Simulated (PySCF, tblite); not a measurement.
# C₅H₁₃BNP: geometry, infrared bands and NMR shifts

What infrared bands and NMR shifts should C₅H₁₃BNP (`CC[P+](C)(C)[BH2-]C#N`) show?

Computed with tblite 0.8.0 and PySCF 2.14.0, with density-fitted response routines of our own, on a single molecule in the gas phase. Atoms are numbered from 0 throughout.

## 1. The molecule as given

21 atoms, charge 0, multiplicity 1; geometry from: force field or distance geometry start.

Bonds of the start (Å): C0–C1 1.54, C1–P2 1.79, P2–C3 1.83, P2–C4 1.84, P2–B5 1.90, B5–C6 1.56, C6–N7 1.15, C0–H8 1.11, C0–H9 1.09, C0–H10 1.13, C1–H11 1.12, C1–H12 1.10, C3–H13 1.09, C3–H14 1.09, C3–H15 1.13, C4–H16 1.08, C4–H17 1.13, C4–H18 1.11, B5–H19 1.20, B5–H20 1.17.

## 2. Geometry optimisation with GFN2-xTB

The job: settings as JSON, then the geometry in Å.

```
{"job": {"kind": "relax", "xc": "GFN2-xTB", "basis": "xTB"}, "charge": 0, "multiplicity": 1}
C      2.366000    -0.427200     0.106900
C      1.160000    -0.492500     1.057300
P     -0.238800     0.133200     0.135600
C      0.407300     1.294300    -1.116400
C     -1.396800     1.115700     1.167600
B     -1.128600    -1.352900    -0.636000
C     -2.648900    -1.240600    -0.310300
N     -3.774800    -1.149700    -0.078300
H      2.680500     0.628100     0.005000
H      3.151300    -1.064500     0.505200
H      2.035700    -0.811500    -0.898100
H      1.011300    -1.577100     1.307600
H      1.324400     0.051600     2.003900
H     -0.421200     1.762700    -1.651600
H      1.139800     0.825000    -1.769700
H      0.912700     2.101300    -0.511000
H     -1.534500     0.697200     2.155300
H     -2.375200     1.124200     0.595700
H     -0.979400     2.147200     1.161300
H     -0.707700    -2.354900    -0.125300
H     -0.992200    -1.392800    -1.795700
```

On the command line:

```bash
$ OMP_NUM_THREADS=1 python probes_run.py task.json out
```

One launch serves the whole session: the jobs run in the order shown.

**Question.** This job is followed by: GFN2-xTB harmonic vibrations, gas phase; GIAO PBE0/pcSseg-1 NMR shielding, non-relativistic, gas phase. Predict these results of the whole session: strongest single infrared mode (GFN2-xTB); zero-point energy (GFN2-xTB); 13C shifts against TMS (PBE0/pcSseg-1, means over atoms taken as alike); 1H shifts against TMS (PBE0/pcSseg-1, means over atoms taken as alike); 31P shifts against H3PO4 (PBE0/pcSseg-1); 11B shifts against BF3·OEt2 (PBE0/pcSseg-1); 15N shifts against NH3 (PBE0/pcSseg-1).

As calculated:

| quantity | value |
| --- | --- |
| strongest single infrared mode (GFN2-xTB) | 2340 cm⁻¹, 163 km/mol |
| zero-point energy (GFN2-xTB) | 106.3 kcal/mol |
| 13C shifts against TMS (PBE0/pcSseg-1, means over atoms taken as alike) | 134.3, 26.5, 12.2, 9.6 ppm |
| 1H shifts against TMS (PBE0/pcSseg-1, means over atoms taken as alike) | 1.63, 1.47, 1.45, 1.21 ppm |
| 31P shifts against H3PO4 (PBE0/pcSseg-1) | -14.2 ppm |
| 11B shifts against BF3·OEt2 (PBE0/pcSseg-1) | -49.3 ppm |
| 15N shifts against NH3 (PBE0/pcSseg-1) | 333.4 ppm |

In words: Over 162 steps the energy fell by 0.745 eV; of the close pairs, C1–P2 changed most, 1.788 to 1.849 Å. All 57 modes are real, so the xTB geometry is a minimum. The strongest single mode, at 2340 cm⁻¹, moves mainly C6 and N7. GFN2-xTB is a fitted tight-binding method: band positions and strengths are rough. Its intensities can rank the bands wrongly. At PBE0/pcSseg-1: The largest span, 550 ppm, is at N7, where the paramagnetic term is -406 ppm.

Wall-clock times with 21 atoms in the input: PBE0/pcSseg-1 NMR shielding in PySCF, 31 s, on one thread of Arm Neoverse V2. The hosts were shared with other jobs.
